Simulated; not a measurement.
**SnH₂Cl radical: an energy map over bond length Cl1–Sn2 and bond length Sn2–H4**

A grid of calculations on ClH₂Sn, SMILES [Cl][SnH2], spin multiplicity 2, to see where the energy is lowest and how it rises around there.

Program: an electronic-structure code. Level of theory: UHF/def2-TZVP. These are calculated values, not measurements.

**1. Where the work starts**

SMILES `[Cl][SnH2]`, 4 atoms, charge 0, spin multiplicity 2.

Atoms are counted from 1 here; the program's logs count them from 0.

Bond lengths: Cl1–Sn2 2.393 Å, Sn2–H3 1.756 Å, Sn2–H4 1.756 Å. Angles: Cl1–Sn2–H3 104.8°, Cl1–Sn2–H4 104.8°, H3–Sn2–H4 110.4°.

As a file:

```xyz
4

Cl   -1.92246    0.40729   -0.59481
Sn    0.38916   -0.18570   -0.41863
H     0.42387   -1.51557    0.72765
H     1.16484    1.23377    0.26549
```

**2. Relaxing the molecule**

Input file input.yaml:

```yaml
crystal:
  periodic: [false, false, false]
  atoms:
    - { symbol: Cl, position_ang: [-1.922458, 0.407293, -0.59481] }
    - { symbol: Sn, position_ang: [0.389156, -0.185697, -0.41863] }
    - { symbol: H, position_ang: [0.423867, -1.515568, 0.727649] }
    - { symbol: H, position_ang: [1.164835, 1.233772, 0.265491] }
magnetization:
  spin_polarized: true
  initial_magnetization: 1
basis:
  gaussian: { orbitals: def2-TZVP }
hamiltonian:
  xc: hf
output:
  forces: true
relax:
  f_tol: 0.003
  max_steps: 120
```

On the command line:

```bash
> dft run input.yaml --threads 1 --pin off --max-ram 2560MiB --backend cpu --events-out ev --progress --plain --runs-dir out
```

Output, shortened:

```text
Warning: RAYON_NUM_THREADS=1 ignored (pool sized by the plan → 1); use --threads N
[...]
Functional definition: HF
[...]
876 factors; integrals over basis functions are off by at most 3.1e-4 eV
[...]
mean field -18341.54577845 eV, -674.0393750118 hartree, gradient 1.1e-5 eV, S^2 0.757015; 0 other end points of the search recorded, 0 dependent functions left out
[...]
reference -18341.54577845 eV, -674.0393750118 hartree; 21, 20 occupied and 78, 79 virtual orbitals, 876 factors
relax step   1: F+E_penalty+E_count = -18341.54577845 eV  Δ(F+E_penalty+E_count) = +0.000e0 eV  max|allowed force component| = 6.858e-1 eV/Å  Δτ_max = 0.0000 Å  (39 SCF iters, accepted)
[...]
relax step   3: F+E_penalty+E_count = -18341.58907385 eV  Δ(F+E_penalty+E_count) = -2.208e-2 eV  max|allowed force component| = 5.175e-2 eV/Å  Δτ_max = 0.0275 Å  (29 SCF iters, accepted)
[...]
relax step   4: F+E_penalty+E_count = -18341.58921325 eV  Δ(F+E_penalty+E_count) = -1.394e-4 eV  max|allowed force component| = 2.442e-3 eV/Å  Δτ_max = 0.0032 Å  (31 SCF iters, accepted)
876 factors; integrals over basis functions are off by at most 3.5e-4 eV
[...]
mean field -18341.58921325 eV, -674.0409712114 hartree, gradient 6.2e-5 eV, S^2 0.755496; 1 other end points of the search recorded, 0 dependent functions left out
[...]
reference -18341.58921325 eV, -674.0409712114 hartree; 21, 20 occupied and 78, 79 virtual orbitals, 876 factors
Total energy: -18341.58921325 eV, -674.0409712114 hartree
Atom 0 at    -1.892208     0.399740    -0.592155 Å, force     0.002442    -0.000674    -0.000086 eV/Å
Atom 1 at     0.375033    -0.176334    -0.385600 Å, force    -0.002409     0.000967     0.001859 eV/Å
Atom 2 at     0.422372    -1.492628     0.705849 Å, force    -0.000477    -0.001851    -0.000599 eV/Å
Atom 3 at     1.150204     1.209022     0.251606 Å, force     0.000443     0.001558    -0.001174 eV/Å
Dipole moment:     0.559121    -0.152775    -0.012761 e Å
```

Wall time 14 s (1 thread of Arm Neoverse V2, shared host); peak memory 0.21 GiB.

Step by step:

```
step  energy from step 1 (eV)  largest force component (eV/Å)
   1                   0.0000                          0.6858
   2                  -0.0212                          0.6105
   3                  -0.0433                          0.0518
   4                  -0.0434                          0.0024
```

Close pairs (by a distance rule), those that changed most:

```
   bond  before (Å)  after (Å)  change (Å)
 Sn2–H4       1.756      1.711      -0.046
 Sn2–H3       1.756      1.711      -0.045
Cl1–Sn2       2.393      2.348      -0.045
```

**3. Plan of the scan**

- bond length Cl1–Sn2: 15 values from 1.973 to 3.053 Å
- bond length Sn2–H4: 15 values from 1.471 to 2.395 Å

Nothing else is relaxed (all other coordinates rigid). Energies count from the relaxed molecule at the same level. Points are written as (first, second).

Of the runs on the grid, 3 are shown in the steps below; the others differ only in the two coordinates.

**4. Grid point (2.358 Å, 1.735 Å)**

Input file input.yaml:

```yaml
crystal:
  periodic: [false, false, false]
  atoms:
    - { symbol: Cl, position_ang: [-1.892208, 0.39974, -0.592155] }
    - { symbol: Sn, position_ang: [0.384317, -0.178693, -0.384754] }
    - { symbol: H, position_ang: [0.431656, -1.494987, 0.706694] }
    - { symbol: H, position_ang: [1.170548, 1.226428, 0.261543] }
magnetization:
  spin_polarized: true
  initial_magnetization: 1
basis:
  gaussian: { orbitals: def2-TZVP }
hamiltonian:
  xc: hf
output:
  forces: true
```

On the command line:

```bash
> dft run input.yaml --threads 1 --pin off --max-ram 2560MiB --backend cpu --events-out ev --progress --plain --runs-dir out
```

Output, shortened:

```text
Warning: RAYON_NUM_THREADS=1 ignored (pool sized by the plan → 1); use --threads N
[...]
[... 1 set-up line as earlier in the session ...]
[...]
791 factors; integrals over basis functions are off by at most 8.7e-4 eV
[...]
mean field -18341.58434525 eV, -674.0407923156 hartree, gradient 1.8e-5 eV, S^2 0.755766; 0 other end points of the search recorded, 0 dependent functions left out
[...]
reference -18341.58434525 eV, -674.0407923156 hartree; 21, 20 occupied and 78, 79 virtual orbitals, 791 factors
Total energy: -18341.58434525 eV, -674.0407923156 hartree
Atom 0 at    -1.892208     0.399740    -0.592155 Å, force     0.135915    -0.034351     0.015947 eV/Å
Atom 1 at     0.384317    -0.178693    -0.384754 Å, force     0.022757     0.305527     0.102173 eV/Å
Atom 2 at     0.431656    -1.494987     0.706694 Å, force    -0.003075     0.001302     0.003972 eV/Å
Atom 3 at     1.170548     1.226428     0.261543 Å, force    -0.155597    -0.272478    -0.122091 eV/Å
Dipole moment:     0.564862    -0.164160    -0.014357 e Å
```

It took 2.4 s on 1 thread of Arm Neoverse V2, shared host; peak memory 0.18 GiB.

That is 0.47 kJ/mol from the zero.

**5. Grid point (2.050 Å, 1.735 Å)**

Input file input.yaml:

```yaml
crystal:
  periodic: [false, false, false]
  atoms:
    - { symbol: Cl, position_ang: [-1.892208, 0.39974, -0.592155] }
    - { symbol: Sn, position_ang: [0.086959, -0.103138, -0.411845] }
    - { symbol: H, position_ang: [0.134298, -1.419433, 0.679604] }
    - { symbol: H, position_ang: [0.87319, 1.301983, 0.234453] }
magnetization:
  spin_polarized: true
  initial_magnetization: 1
basis:
  gaussian: { orbitals: def2-TZVP }
hamiltonian:
  xc: hf
output:
  forces: true
```

On the command line:

```bash
> dft run input.yaml --threads 1 --pin off --max-ram 2560MiB --backend cpu --events-out ev --progress --plain --runs-dir out
```

Output, shortened:

```text
Warning: RAYON_NUM_THREADS=1 ignored (pool sized by the plan → 1); use --threads N
[...]
[... 1 set-up line as earlier in the session ...]
[...]
792 factors; integrals over basis functions are off by at most 7.8e-4 eV
[...]
mean field -18340.60542880 eV, -674.0048177997 hartree, gradient 1.4e-5 eV, S^2 0.755179; 0 other end points of the search recorded, 0 dependent functions left out
[...]
reference -18340.60542880 eV, -674.0048177997 hartree; 21, 20 occupied and 78, 79 virtual orbitals, 792 factors
Total energy: -18340.60542880 eV, -674.0048177997 hartree
Atom 0 at    -1.892208     0.399740    -0.592155 Å, force    -7.849583     1.976553    -0.840397 eV/Å
Atom 1 at     0.086959    -0.103138    -0.411845 Å, force     7.653220    -1.633194     0.828681 eV/Å
Atom 2 at     0.134298    -1.419433     0.679604 Å, force     0.164274    -0.085752     0.077284 eV/Å
Atom 3 at     0.873190     1.301983     0.234453 Å, force     0.032089    -0.257607    -0.065568 eV/Å
Dipole moment:     0.195992    -0.074831    -0.068003 e Å
```

It took 2.4 s on 1 thread of Arm Neoverse V2, shared host; peak memory 0.19 GiB.

Energy on the map's scale: 95 kJ/mol.

**6. Grid point (2.127 Å, 2.263 Å)**

Input file input.yaml:

```yaml
crystal:
  periodic: [false, false, false]
  atoms:
    - { symbol: Cl, position_ang: [-1.892208, 0.39974, -0.592155] }
    - { symbol: Sn, position_ang: [0.161298, -0.122027, -0.405072] }
    - { symbol: H, position_ang: [0.208637, -1.438321, 0.686377] }
    - { symbol: H, position_ang: [1.186797, 1.710704, 0.437909] }
magnetization:
  spin_polarized: true
  initial_magnetization: 1
basis:
  gaussian: { orbitals: def2-TZVP }
hamiltonian:
  xc: hf
output:
  forces: true
```

On the command line:

```bash
> dft run input.yaml --threads 1 --pin off --max-ram 2560MiB --backend cpu --events-out ev --progress --plain --runs-dir out
```

Output, shortened:

```text
Warning: RAYON_NUM_THREADS=1 ignored (pool sized by the plan → 1); use --threads N
[...]
[... 1 set-up line as earlier in the session ...]
[...]
792 factors; integrals over basis functions are off by at most 7.9e-4 eV
[...]
mean field -18340.09969663 eV, -673.9862324852 hartree, gradient 2.6e-5 eV, S^2 0.861916; 0 other end points of the search recorded, 0 dependent functions left out
[...]
reference -18340.09969663 eV, -673.9862324852 hartree; 21, 20 occupied and 78, 79 virtual orbitals, 792 factors
Total energy: -18340.09969663 eV, -673.9862324852 hartree
Atom 0 at    -1.892208     0.399740    -0.592155 Å, force    -4.802399     1.150133    -0.420659 eV/Å
Atom 1 at     0.161298    -0.122027    -0.405072 Å, force     5.726913     0.748946     0.947121 eV/Å
Atom 2 at     0.208637    -1.438321     0.686377 Å, force    -0.019504    -0.174420     0.214367 eV/Å
Atom 3 at     1.186797     1.710704     0.437909 Å, force    -0.905010    -1.724660    -0.740829 eV/Å
Dipole moment:     0.149911    -0.246741    -0.105070 e Å
```

Run time: 2.8 s. Hardware: 1 thread of Arm Neoverse V2, shared host; peak memory 0.18 GiB.

On the map this point reads 144 kJ/mol.

**7. The map**

225 points were computed. Energies in kJ/mol, from the relaxed molecule at the same level:

```tsv
bond length Sn2–H4 (Å) ↓, bond length Cl1–Sn2 (Å) →	1.973	2.050	2.127	2.204	2.281	2.358	2.436	2.513	2.590	2.667	2.744	2.821	2.899	2.976	3.053
2.395	289	215	167	138	124	120	124	133	146	161	178	196	214	233	251
2.329	278	204	156	128	114	110	114	124	137	152	169	188	206	225	243
2.263	265	191	144	116	102	99	103	113	126	142	159	178	197	215	234
2.197	251	177	130	102	88	85	90	100	113	129	147	166	185	204	223
2.131	235	162	114	87	73	70	75	85	99	115	133	152	172	191	210
2.065	220	146	99	71	58	55	60	70	84	101	119	138	157	177	196
1.999	205	132	84	56	43	40	45	55	69	86	104	123	143	162	181
1.933	192	118	70	42	29	26	31	41	55	72	90	109	129	148	168
1.867	181	107	59	31	17	14	19	29	43	60	78	97	117	136	156
1.801	174	99	51	22	8	5	10	20	34	51	69	88	108	128	147
1.735	170	95	46	18	4	0	5	15	29	46	64	83	103	123	142
1.669	172	97	48	19	5	1	6	16	30	46	65	84	104	123	143
1.603	181	105	56	27	13	9	14	24	38	54	72	92	111	131	150
1.537	200	124	74	45	31	27	31	41	55	71	90	109	129	148	168
1.471	231	154	105	75	60	57	61	71	84	101	119	138	158	178	197
```

The ⟨S²⟩ (ħ²) at each point:

| bond length Sn2–H4 (Å) ↓, bond length Cl1–Sn2 (Å) → | 1.973 | 2.050 | 2.127 | 2.204 | 2.281 | 2.358 | 2.436 | 2.513 | 2.590 | 2.667 | 2.744 | 2.821 | 2.899 | 2.976 | 3.053 |
| --- | --- | --- | --- | --- | --- | --- | --- | --- | --- | --- | --- | --- | --- | --- | --- |
| 2.395 | 0.93 | 0.94 | 0.94 | 0.95 | 0.95 | 0.95 | 0.95 | 0.96 | 0.96 | 0.96 | 0.95 | 0.95 | 0.95 | 0.95 | 0.95 |
| 2.329 | 0.89 | 0.90 | 0.91 | 0.91 | 0.92 | 0.92 | 0.92 | 0.93 | 0.93 | 0.93 | 0.93 | 0.93 | 0.93 | 0.93 | 0.93 |
| 2.263 | 0.85 | 0.86 | 0.86 | 0.87 | 0.87 | 0.88 | 0.88 | 0.89 | 0.89 | 0.90 | 0.90 | 0.90 | 0.90 | 0.91 | 0.91 |
| 2.197 | 0.81 | 0.81 | 0.82 | 0.83 | 0.83 | 0.84 | 0.84 | 0.85 | 0.85 | 0.86 | 0.86 | 0.86 | 0.87 | 0.87 | 0.88 |
| 2.131 | 0.78 | 0.79 | 0.79 | 0.79 | 0.80 | 0.80 | 0.81 | 0.81 | 0.81 | 0.82 | 0.82 | 0.83 | 0.83 | 0.83 | 0.84 |
| 2.065 | 0.77 | 0.77 | 0.77 | 0.77 | 0.78 | 0.78 | 0.78 | 0.78 | 0.79 | 0.79 | 0.79 | 0.80 | 0.80 | 0.81 | 0.81 |
| 1.999 | 0.76 | 0.76 | 0.76 | 0.76 | 0.77 | 0.77 | 0.77 | 0.77 | 0.77 | 0.77 | 0.78 | 0.78 | 0.78 | 0.79 | 0.80 |
| 1.933 | 0.76 | 0.76 | 0.76 | 0.76 | 0.76 | 0.76 | 0.76 | 0.76 | 0.76 | 0.77 | 0.77 | 0.77 | 0.77 | 0.78 | 0.79 |
| 1.867 | 0.76 | 0.76 | 0.76 | 0.76 | 0.76 | 0.76 | 0.76 | 0.76 | 0.76 | 0.76 | 0.76 | 0.76 | 0.77 | 0.77 | 0.78 |
| 1.801 | 0.76 | 0.76 | 0.76 | 0.76 | 0.76 | 0.76 | 0.76 | 0.76 | 0.76 | 0.76 | 0.76 | 0.76 | 0.76 | 0.77 | 0.77 |
| 1.735 | 0.76 | 0.76 | 0.76 | 0.76 | 0.76 | 0.76 | 0.76 | 0.76 | 0.76 | 0.76 | 0.76 | 0.76 | 0.76 | 0.76 | 0.77 |
| 1.669 | 0.75 | 0.75 | 0.75 | 0.75 | 0.76 | 0.76 | 0.76 | 0.76 | 0.76 | 0.76 | 0.76 | 0.76 | 0.76 | 0.76 | 0.77 |
| 1.603 | 0.75 | 0.75 | 0.75 | 0.75 | 0.75 | 0.75 | 0.76 | 0.76 | 0.76 | 0.76 | 0.76 | 0.76 | 0.76 | 0.76 | 0.77 |
| 1.537 | 0.75 | 0.75 | 0.75 | 0.75 | 0.75 | 0.75 | 0.75 | 0.75 | 0.76 | 0.76 | 0.76 | 0.76 | 0.76 | 0.76 | 0.76 |
| 1.471 | 0.75 | 0.75 | 0.75 | 0.75 | 0.75 | 0.75 | 0.75 | 0.75 | 0.75 | 0.75 | 0.76 | 0.76 | 0.76 | 0.76 | 0.76 |

**8. Outcome**

| quantity | value |
| --- | --- |
| lowest point | (2.358 Å, 1.735 Å), 0.47 kJ/mol |
| highest computed point | (1.973 Å, 2.395 Å), 288 kJ/mol above the lowest |
| ⟨S²⟩ (ħ²) | 0.75 at (2.127 Å, 1.471 Å) to 0.96 at (2.590 Å, 2.395 Å); 0.76 at the lowest point |
| time for the whole task | 13 min on 1 thread, shared host |

The lowest computed point is at (2.358 Å, 1.735 Å), 0.47 kJ/mol from the relaxed molecule at the same level. No other kind of well shows on this grid. The highest computed point, (1.973 Å, 2.395 Å), lies 288 kJ/mol above the lowest. Round the minimum the two coordinates are nearly uncoupled.
